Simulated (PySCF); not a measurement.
**C₄H₅BO₂: core binding energies at several levels of theory**

How much do the core binding energies of C₄H₅BO₂ (`C=CC#CB(O)O`) depend on the level of theory, and what does each level cost?

Computed with PySCF 2.14.0, with density-fitted response routines of our own, on a single molecule in the gas phase. Atoms are numbered from 0 throughout.

**1. The starting structure**

12 atoms, charge 0, multiplicity 1; geometry from: PBE0-D3(BJ)/def2-SVP.

Bonds of the start (Å): C0–C1 1.34, C1–C2 1.42, C2–C3 1.22, C3–B4 1.54, B4–O5 1.36, B4–O6 1.36, C0–H7 1.09, C0–H8 1.09, C1–H9 1.10, O5–H10 0.96, O6–H11 0.96.

**2. Core-electron binding energies: SCAN, X2C**

The job: settings as JSON, then the geometry in Å.

```
{"job": {"kind": "xps"}, "charge": 0, "multiplicity": 1}
C      2.967082     0.279396    -0.520717
C      1.962695     0.945944     0.068374
C      0.638976     0.447792     0.202431
C     -0.507804     0.050018     0.333082
B     -1.950734    -0.452454     0.492717
O     -2.944526     0.479763     0.512311
O     -2.148961    -1.796029     0.605586
H      3.961757     0.723547    -0.602281
H      2.817726    -0.719530    -0.938058
H      2.144490     1.948435     0.475004
H     -3.833595     0.127698     0.612140
H     -3.066527    -2.065791     0.703639
```

With the program's defaults for keys left out, this is: delta-SCF UKS SCAN, pcX-2 on the ionised atom, pcseg-1 elsewhere, spin-free X2C.

On the command line:

```sh
$ OMP_NUM_THREADS=1 python probes_run.py task.json out
```

One launch serves the whole session: the jobs run in the order shown.

Output:

```text
ground state, core basis on atom 0 (C), 154 functions
  cycle   1  E = -330.56716028  |g| = 9.00e-01
  cycle   2  E = -330.33778245  |g| = 1.39e+00
  cycle   3  E = -330.71099067  |g| = 2.69e-01
  cycle   4  E = -330.72864269  |g| = 1.19e-01
  cycle   5  E = -330.73213810  |g| = 3.11e-02
  cycle   6  E = -330.73238962  |g| = 5.01e-03
  cycle   7  E = -330.73239082  |g| = 3.77e-03
  cycle   8  E = -330.73239461  |g| = 1.74e-03
  cycle   9  E = -330.73239597  |g| = 3.71e-04
  E(ground) = -330.74740476 Eh
hole in C 1s of atom 0
  cycle   1  E = -319.47396269  |g| = 1.50e+00
  cycle   2  E = -318.19872966  |g| = 2.04e+00
  cycle   3  E = -319.76567859  |g| = 7.13e-01
  cycle   4  E = -319.84778230  |g| = 5.94e-01
  cycle   5  E = -320.04382929  |g| = 2.05e-01
  cycle   6  E = -320.06538326  |g| = 5.44e-02
  cycle   7  E = -320.06705981  |g| = 2.01e-02
  cycle   8  E = -320.06722223  |g| = 1.18e-02
  cycle   9  E = -320.06732798  |g| = 5.05e-03
  cycle  10  E = -320.06737698  |g| = 4.19e-03
  cycle  11  E = -320.06741914  |g| = 2.40e-03
  cycle  12  E = -320.06745338  |g| = 1.82e-03
  cycle  13  E = -320.06745822  |g| = 1.15e-03
  cycle  14  E = -320.06745973  |g| = 6.36e-04
  cycle  15  E = -320.06745929  |g| = 3.28e-04
  E(ion) = -320.08167020 Eh   <S^2> = 0.8173   hole on atom = 1.000   binding energy = 290.229 eV
ground state, core basis on atom 1 (C), 154 functions
  cycle   1  E = -330.73312459  |g| = 6.18e-02
  cycle   2  E = -330.73225409  |g| = 6.13e-02
  cycle   3  E = -330.73267623  |g| = 4.66e-02
  cycle   4  E = -330.73325157  |g| = 1.87e-02
  cycle   5  E = -330.73334431  |g| = 3.14e-03
  cycle   6  E = -330.73334756  |g| = 5.05e-04
  cycle   7  E = -330.73334750  |g| = 1.99e-04
  E(ground) = -330.74871238 Eh
hole in C 1s of atom 1
  cycle   1  E = -319.45778968  |g| = 1.51e+00
  cycle   2  E = -316.48076620  |g| = 2.40e+00
  cycle   3  E = -319.15523165  |g| = 1.18e+00
  cycle   4  E = -319.94583159  |g| = 4.25e-01
  cycle   5  E = -319.97844013  |g| = 3.26e-01
  cycle   6  E = -320.02552433  |g| = 1.10e-01
  cycle   7  E = -320.03107504  |g| = 1.83e-02
  cycle   8  E = -320.03132232  |g| = 1.52e-02
  cycle   9  E = -320.03156522  |g| = 9.10e-03
  cycle  10  E = -320.03180833  |g| = 8.45e-03
  cycle  11  E = -320.03201131  |g| = 8.49e-03
  cycle  12  E = -320.03238462  |g| = 7.41e-03
  cycle  13  E = -320.03267601  |g| = 5.41e-03
  cycle  14  E = -320.03268694  |g| = 3.59e-03
  cycle  15  E = -320.03270573  |g| = 2.44e-03
  cycle  16  E = -320.03272144  |g| = 9.70e-04
  cycle  17  E = -320.03272206  |g| = 8.71e-04
  cycle  18  E = -320.03272272  |g| = 8.69e-04
  cycle  19  E = -320.03272352  |g| = 4.81e-04
  E(ion) = -320.04656953 Eh   <S^2> = 0.9294   hole on atom = 1.000   binding energy = 291.220 eV
ground state, core basis on atom 2 (C), 154 functions
  cycle   1  E = -330.73552416  |g| = 6.00e-02
  cycle   2  E = -330.73497375  |g| = 4.99e-02
  cycle   3  E = -330.73473803  |g| = 5.64e-02
  cycle   4  E = -330.73559923  |g| = 1.59e-02
  cycle   5  E = -330.73566715  |g| = 3.20e-03
  cycle   6  E = -330.73566932  |g| = 3.81e-04
  E(ground) = -330.75195004 Eh
hole in C 1s of atom 2
  cycle   1  E = -319.48743863  |g| = 1.51e+00
  cycle   2  E = -318.30854408  |g| = 2.06e+00
  cycle   3  E = -319.77366873  |g| = 7.88e-01
  cycle   4  E = -319.97028847  |g| = 4.15e-01
  cycle   5  E = -320.04071539  |g| = 2.00e-01
  cycle   6  E = -320.06387447  |g| = 7.22e-02
  cycle   7  E = -320.06683285  |g| = 2.73e-02
  cycle   8  E = -320.06747356  |g| = 1.32e-02
  cycle   9  E = -320.06783248  |g| = 9.93e-03
  cycle  10  E = -320.06814408  |g| = 8.08e-03
  cycle  11  E = -320.06840944  |g| = 5.74e-03
  cycle  12  E = -320.06857159  |g| = 4.08e-03
  cycle  13  E = -320.06862935  |g| = 4.19e-03
  cycle  14  E = -320.06865716  |g| = 1.72e-03
  cycle  15  E = -320.06866146  |g| = 5.70e-04
  cycle  16  E = -320.06866186  |g| = 2.41e-04
  E(ion) = -320.08252052 Eh   <S^2> = 0.9229   hole on atom = 1.000   binding energy = 290.330 eV
ground state, core basis on atom 3 (C), 154 functions
  cycle   1  E = -330.73511469  |g| = 6.44e-02
  cycle   2  E = -330.73313983  |g| = 9.21e-02
  cycle   3  E = -330.73462972  |g| = 5.24e-02
  cycle   4  E = -330.73537457  |g| = 7.85e-03
  cycle   5  E = -330.73539116  |g| = 8.55e-04
  cycle   6  E = -330.73539229  |g| = 2.69e-04
  E(ground) = -330.75129873 Eh
hole in C 1s of atom 3
  cycle   1  E = -319.51093868  |g| = 1.51e+00
  cycle   2  E = -318.03132220  |g| = 2.13e+00
  cycle   3  E = -319.79369041  |g| = 7.36e-01
  cycle   4  E = -320.01410572  |g| = 3.78e-01
  cycle   5  E = -320.08892374  |g| = 1.23e-01
  cycle   6  E = -320.09619469  |g| = 5.35e-02
  cycle   7  E = -320.09763270  |g| = 1.50e-02
  cycle   8  E = -320.09785660  |g| = 1.22e-02
  cycle   9  E = -320.09800917  |g| = 8.03e-03
  cycle  10  E = -320.09816109  |g| = 6.10e-03
  cycle  11  E = -320.09820432  |g| = 3.61e-03
  cycle  12  E = -320.09822236  |g| = 1.82e-03
  cycle  13  E = -320.09822641  |g| = 1.33e-03
  cycle  14  E = -320.09822961  |g| = 7.15e-04
  cycle  15  E = -320.09822989  |g| = 4.44e-04
  E(ion) = -320.11187310 Eh   <S^2> = 0.8531   hole on atom = 1.000   binding energy = 289.514 eV
ground state, core basis on atom 4 (B), 154 functions
  cycle   1  E = -330.72934663  |g| = 6.01e-02
  cycle   2  E = -330.72728087  |g| = 9.63e-02
  cycle   3  E = -330.72923248  |g| = 4.47e-02
  cycle   4  E = -330.72974824  |g| = 1.43e-02
  cycle   5  E = -330.72978847  |g| = 3.34e-03
  cycle   6  E = -330.72979111  |g| = 6.55e-04
  cycle   7  E = -330.72979048  |g| = 3.40e-04
  E(ground) = -330.74610257 Eh
hole in B 1s of atom 4
  cycle   1  E = -323.07335383  |g| = 1.18e+00
  cycle   2  E = -320.82934339  |g| = 2.09e+00
  cycle   3  E = -322.96671239  |g| = 8.63e-01
  cycle   4  E = -323.35512382  |g| = 4.79e-01
  cycle   5  E = -323.45090268  |g| = 1.82e-01
  cycle   6  E = -323.46871057  |g| = 8.30e-02
  cycle   7  E = -323.47204207  |g| = 2.98e-02
  cycle   8  E = -323.47245565  |g| = 1.12e-02
  cycle   9  E = -323.47251662  |g| = 7.90e-03
  cycle  10  E = -323.47256030  |g| = 3.71e-03
  cycle  11  E = -323.47257879  |g| = 2.40e-03
  cycle  12  E = -323.47259036  |g| = 1.70e-03
  cycle  13  E = -323.47260042  |g| = 1.22e-03
  cycle  14  E = -323.47260335  |g| = 1.13e-03
  cycle  15  E = -323.47260914  |g| = 1.02e-03
  cycle  16  E = -323.47261190  |g| = 8.27e-04
  cycle  17  E = -323.47261551  |g| = 3.70e-04
  E(ion) = -323.48880167 Eh   <S^2> = 0.8091   hole on atom = 1.000   binding energy = 197.481 eV
ground state, core basis on atom 5 (O), 154 functions
  cycle   1  E = -330.76051551  |g| = 9.97e-02
  cycle   2  E = -330.75967238  |g| = 8.02e-02
  cycle   3  E = -330.76008654  |g| = 6.25e-02
  cycle   4  E = -330.76072774  |g| = 1.73e-02
  cycle   5  E = -330.76080627  |g| = 2.86e-03
  cycle   6  E = -330.76080819  |g| = 7.34e-04
  cycle   7  E = -330.76080810  |g| = 1.49e-04
  E(ground) = -330.77323099 Eh
hole in O 1s of atom 5
  cycle   1  E = -310.13728243  |g| = 2.22e+00
  cycle   2  E = -307.72018639  |g| = 2.62e+00
  cycle   3  E = -310.26239171  |g| = 1.05e+00
  cycle   4  E = -310.57920917  |g| = 8.28e-01
  cycle   5  E = -310.91373217  |g| = 2.32e-01
  cycle   6  E = -310.93789985  |g| = 1.23e-01
  cycle   7  E = -310.94403244  |g| = 4.85e-02
  cycle   8  E = -310.94518551  |g| = 1.02e-02
  cycle   9  E = -310.94521744  |g| = 6.80e-03
  cycle  10  E = -310.94524239  |g| = 2.01e-03
  cycle  11  E = -310.94524392  |g| = 1.01e-03
  cycle  12  E = -310.94524476  |g| = 3.36e-04
  E(ion) = -310.95956943 Eh   <S^2> = 0.7613   hole on atom = 1.000   binding energy = 539.157 eV
```

Run time: 41 s. Hardware: 1 thread of Arm Neoverse V1, shared host; peak memory 0.53 GiB.

The holes in one table. −ε is the ground-state orbital energy:

```csv
hole,stands for,environment,ΔSCF (eV),−ε (eV),⟨S²⟩
C1s on C0,C0,terminal =CH2 carbon,290.23,274.0,0.817
C1s on C1,C1,alkene CH,291.22 (doubtful),274.5,0.929
C1s on C2,C2,alkyne carbon,290.33 (doubtful),273.7,0.923
C1s on C3,C3,alkyne carbon,289.51 (doubtful),273.1,0.853
B1s on B4,B4,"boron bonded to C, 2 O",197.48,181.4,0.809
O1s on O5,"O5, O6","oxygen bonded to B, H",539.16,517.2,0.761
```

Each hole run stands for the others of its class of like atoms.

Doubtful: the ion did not converge, its hole moved, or its ⟨S²⟩ is well above 0.75.

**3. Core-electron binding energies: B3LYP, X2C**

Same as in step 2 but for these lines:

```diff
@@ -1,2 +1,2 @@
-{"job": {"kind": "xps"}, "charge": 0, "multiplicity": 1}
+{"job": {"kind": "xps", "xc": "B3LYP"}, "charge": 0, "multiplicity": 1}
 C      2.967082     0.279396    -0.520717
```

Method: delta-SCF UKS B3LYP, pcX-2 on the ionised atom, pcseg-1 elsewhere, spin-free X2C.

Output:

```text
ground state, core basis on atom 0 (C), 154 functions
  cycle   1  E = -330.74700413  |g| = 8.91e-01
  cycle   2  E = -330.57466334  |g| = 1.31e+00
  cycle   3  E = -330.89471638  |g| = 1.77e-01
  cycle   4  E = -330.90094668  |g| = 9.76e-02
  cycle   5  E = -330.90324167  |g| = 2.25e-02
  cycle   6  E = -330.90337149  |g| = 3.07e-03
  cycle   7  E = -330.90337424  |g| = 1.31e-03
  cycle   8  E = -330.90337493  |g| = 4.67e-04
  E(ground) = -330.90318884 Eh
hole in C 1s of atom 0
  cycle   1  E = -319.64840599  |g| = 1.51e+00
  cycle   2  E = -318.63737046  |g| = 1.97e+00
  cycle   3  E = -320.05000215  |g| = 5.63e-01
  cycle   4  E = -320.08964569  |g| = 4.91e-01
  cycle   5  E = -320.22235513  |g| = 1.35e-01
  cycle   6  E = -320.23126415  |g| = 3.20e-02
  cycle   7  E = -320.23184158  |g| = 8.16e-03
  cycle   8  E = -320.23187982  |g| = 3.62e-03
  cycle   9  E = -320.23189474  |g| = 1.77e-03
  cycle  10  E = -320.23190215  |g| = 1.58e-03
  cycle  11  E = -320.23190602  |g| = 4.47e-04
  E(ion) = -320.23172524 Eh   <S^2> = 0.7747   hole on atom = 1.000   binding energy = 290.385 eV
ground state, core basis on atom 1 (C), 154 functions
  cycle   1  E = -330.90381778  |g| = 4.41e-02
  cycle   2  E = -330.90360084  |g| = 3.44e-02
  cycle   3  E = -330.90366934  |g| = 3.01e-02
  cycle   4  E = -330.90388660  |g| = 8.03e-03
  cycle   5  E = -330.90390221  |g| = 1.38e-03
  cycle   6  E = -330.90390274  |g| = 1.41e-04
  E(ground) = -330.90387943 Eh
hole in C 1s of atom 1
  cycle   1  E = -319.63374936  |g| = 1.52e+00
  cycle   2  E = -316.92194870  |g| = 2.31e+00
  cycle   3  E = -319.52587079  |g| = 1.07e+00
  cycle   4  E = -320.13851366  |g| = 3.63e-01
  cycle   5  E = -320.16672462  |g| = 2.47e-01
  cycle   6  E = -320.19436108  |g| = 8.79e-02
  cycle   7  E = -320.19771951  |g| = 1.42e-02
  cycle   8  E = -320.19784775  |g| = 4.98e-03
  cycle   9  E = -320.19788231  |g| = 3.37e-03
  cycle  10  E = -320.19790471  |g| = 2.14e-03
  cycle  11  E = -320.19792817  |g| = 9.12e-04
  cycle  12  E = -320.19793445  |g| = 3.41e-04
  E(ion) = -320.19790205 Eh   <S^2> = 0.7817   hole on atom = 1.000   binding energy = 291.324 eV
ground state, core basis on atom 2 (C), 154 functions
  cycle   1  E = -330.90633212  |g| = 4.51e-02
  cycle   2  E = -330.90614087  |g| = 3.41e-02
  cycle   3  E = -330.90613902  |g| = 3.37e-02
  cycle   4  E = -330.90640894  |g| = 7.78e-03
  cycle   5  E = -330.90642518  |g| = 5.39e-04
  cycle   6  E = -330.90642502  |g| = 1.78e-04
  E(ground) = -330.90648138 Eh
hole in C 1s of atom 2
  cycle   1  E = -319.66222245  |g| = 1.52e+00
  cycle   2  E = -318.70797800  |g| = 1.99e+00
  cycle   3  E = -320.02394715  |g| = 6.78e-01
  cycle   4  E = -320.16915484  |g| = 3.36e-01
  cycle   5  E = -320.22455795  |g| = 1.03e-01
  cycle   6  E = -320.23045054  |g| = 3.07e-02
  cycle   7  E = -320.23094083  |g| = 1.11e-02
  cycle   8  E = -320.23104582  |g| = 4.41e-03
  cycle   9  E = -320.23109981  |g| = 3.11e-03
  cycle  10  E = -320.23113043  |g| = 2.10e-03
  cycle  11  E = -320.23114074  |g| = 5.53e-04
  cycle  12  E = -320.23114221  |g| = 5.12e-04
  cycle  13  E = -320.23114266  |g| = 1.98e-04
  E(ion) = -320.23115979 Eh   <S^2> = 0.7884   hole on atom = 1.000   binding energy = 290.490 eV
ground state, core basis on atom 3 (C), 154 functions
  cycle   1  E = -330.90589542  |g| = 4.58e-02
  cycle   2  E = -330.90528242  |g| = 5.35e-02
  cycle   3  E = -330.90574036  |g| = 3.24e-02
  cycle   4  E = -330.90601188  |g| = 1.73e-03
  cycle   5  E = -330.90601347  |g| = 4.50e-04
  E(ground) = -330.90594392 Eh
hole in C 1s of atom 3
  cycle   1  E = -319.68508912  |g| = 1.52e+00
  cycle   2  E = -318.51146942  |g| = 2.05e+00
  cycle   3  E = -320.07658048  |g| = 5.96e-01
  cycle   4  E = -320.21261227  |g| = 3.03e-01
  cycle   5  E = -320.25831517  |g| = 7.33e-02
  cycle   6  E = -320.26080367  |g| = 3.41e-02
  cycle   7  E = -320.26134107  |g| = 1.01e-02
  cycle   8  E = -320.26141460  |g| = 5.36e-03
  cycle   9  E = -320.26145313  |g| = 2.19e-03
  cycle  10  E = -320.26147545  |g| = 1.34e-03
  cycle  11  E = -320.26147745  |g| = 6.19e-04
  cycle  12  E = -320.26147747  |g| = 2.07e-04
  E(ion) = -320.26137472 Eh   <S^2> = 0.7835   hole on atom = 1.000   binding energy = 289.653 eV
ground state, core basis on atom 4 (B), 154 functions
  cycle   1  E = -330.90236302  |g| = 3.71e-02
  cycle   2  E = -330.90236657  |g| = 2.19e-02
  cycle   3  E = -330.90242278  |g| = 1.43e-02
  cycle   4  E = -330.90245320  |g| = 7.27e-03
  cycle   5  E = -330.90246736  |g| = 1.73e-03
  cycle   6  E = -330.90246906  |g| = 1.79e-04
  E(ground) = -330.90240952 Eh
hole in B 1s of atom 4
  cycle   1  E = -323.22769495  |g| = 1.18e+00
  cycle   2  E = -321.31108365  |g| = 1.97e+00
  cycle   3  E = -323.25905713  |g| = 7.58e-01
  cycle   4  E = -323.54914665  |g| = 4.13e-01
  cycle   5  E = -323.62178078  |g| = 1.30e-01
  cycle   6  E = -323.62926637  |g| = 5.84e-02
  cycle   7  E = -323.63067177  |g| = 1.74e-02
  cycle   8  E = -323.63084600  |g| = 5.01e-03
  cycle   9  E = -323.63086032  |g| = 3.09e-03
  cycle  10  E = -323.63086561  |g| = 9.70e-04
  cycle  11  E = -323.63086781  |g| = 5.75e-04
  cycle  12  E = -323.63086807  |g| = 4.07e-04
  E(ion) = -323.63078342 Eh   <S^2> = 0.7664   hole on atom = 1.000   binding energy = 197.871 eV
ground state, core basis on atom 5 (O), 154 functions
  cycle   1  E = -330.93072791  |g| = 6.79e-02
  cycle   2  E = -330.93048269  |g| = 4.35e-02
  cycle   3  E = -330.93046512  |g| = 4.27e-02
  cycle   4  E = -330.93081501  |g| = 1.06e-02
  cycle   5  E = -330.93084289  |g| = 1.18e-03
  cycle   6  E = -330.93084252  |g| = 2.06e-04
  E(ground) = -330.93071241 Eh
hole in O 1s of atom 5
  cycle   1  E = -310.31960779  |g| = 2.23e+00
  cycle   2  E = -308.18557312  |g| = 2.55e+00
  cycle   3  E = -310.64540146  |g| = 8.92e-01
  cycle   4  E = -310.89459862  |g| = 6.74e-01
  cycle   5  E = -311.10173533  |g| = 1.94e-01
  cycle   6  E = -311.11929119  |g| = 8.70e-02
  cycle   7  E = -311.12232720  |g| = 3.17e-02
  cycle   8  E = -311.12282604  |g| = 6.69e-03
  cycle   9  E = -311.12284540  |g| = 2.56e-03
  cycle  10  E = -311.12284799  |g| = 8.68e-04
  cycle  11  E = -311.12284939  |g| = 4.63e-04
  E(ion) = -311.12268969 Eh   <S^2> = 0.7565   hole on atom = 1.000   binding energy = 539.004 eV
```

It took 48 s on 1 thread of Arm Neoverse V1, shared host; peak memory 0.64 GiB.

The holes in one table. −ε is the ground-state orbital energy:

```csv
hole,stands for,environment,ΔSCF (eV),−ε (eV),⟨S²⟩
C1s on C0,C0,terminal =CH2 carbon,290.39,277.4,0.775
C1s on C1,C1,alkene CH,291.32,277.8,0.782
C1s on C2,C2,alkyne carbon,290.49,277.1,0.788
C1s on C3,C3,alkyne carbon,289.65,276.4,0.784
B1s on B4,B4,"boron bonded to C, 2 O",197.87,185.1,0.766
O1s on O5,"O5, O6","oxygen bonded to B, H",539.00,521.5,0.756
```

Each hole run stands for the others of its class of like atoms.

(Continued in part 2 of 4.)
